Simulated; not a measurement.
# BeInGe: the cost of one run

Computed with an electronic-structure code (DFT PBE, scalar-relativistic, plane waves, PAW, unless a step's input says otherwise).

1 further run of the same task is left out (it didn't finish).

### Step 1. The system as given

It takes space group P3m1 (No. 156, trigonal). Conventional cell: a = 4.713 Å, b = 4.713 Å, c = 5.094 Å, α = 90.00°, β = 90.00°, γ = 120.00°. Ba (site symmetry 3m) is surrounded by 6 Ge at 3.56 to 3.90 Å and 6 In at 3.63 to 3.83 Å. In (site symmetry 3m) has 3 Ge at 2.75 Å as nearest neighbours. Ge (site symmetry 3m) is surrounded by 3 In at 2.75 Å.

Structure file:

```xyz
3
Lattice="4.7126 0.0000 0.0000 -2.3563 4.0812 0.0000 0.0000 0.0000 5.0944" Properties=species:S:1:pos:R:3 pbc="T T T"
Ba    2.3563    4.0812    0.0344
In    0.0000    2.7208    2.7283
Ge    2.3563    1.3604    2.3317
```

The structure comes from the Materials Project (structure only).

### Step 2. Substitution of an element: Ba → Be, first probe

What differs from the listed cell: Be takes all sites of Ba, and lengths are scaled by 0.850 as a first guess of the size; strain xx, yy, zz, yz, xz, xy = -0.2, -0.2, -0.2, +0.0, +0.0, +0.0 %.

The input, input.yaml:

```yaml
crystal:
  lattice:
    - [4.0007106991, 0.0, 0.0]
    - [-2.0003553495, 3.4647170985, 0.0]
    - [0.0, 0.0, 4.3247989604]
  atoms:
    - { symbol: Be, position: [0.0, 0.0, 0.006744] }
    - { symbol: In, position: [0.33333333, 0.66666667, 0.53556] }
    - { symbol: Ge, position: [0.66666667, 0.33333333, 0.457697] }
basis:
  ecutwfc: 420
kpoints:
  mp_grid: { grid: [6, 6, 4] }
hamiltonian:
  xc: pbe
scf:
  occupations: { method: gaussian, width: 0.1 }
output:
  forces: true
  stress: true
  eigenvalues: true
```

Command:

```
dft run input.yaml --threads 1 --pin off --max-ram 1331MiB --backend cpu --events-out ev --progress --plain --runs-dir out
```

What time and memory should one allow on 1 thread of an x86-64 CPU, shared host?

About 5.1 s, with a peak of 0.37 GiB.
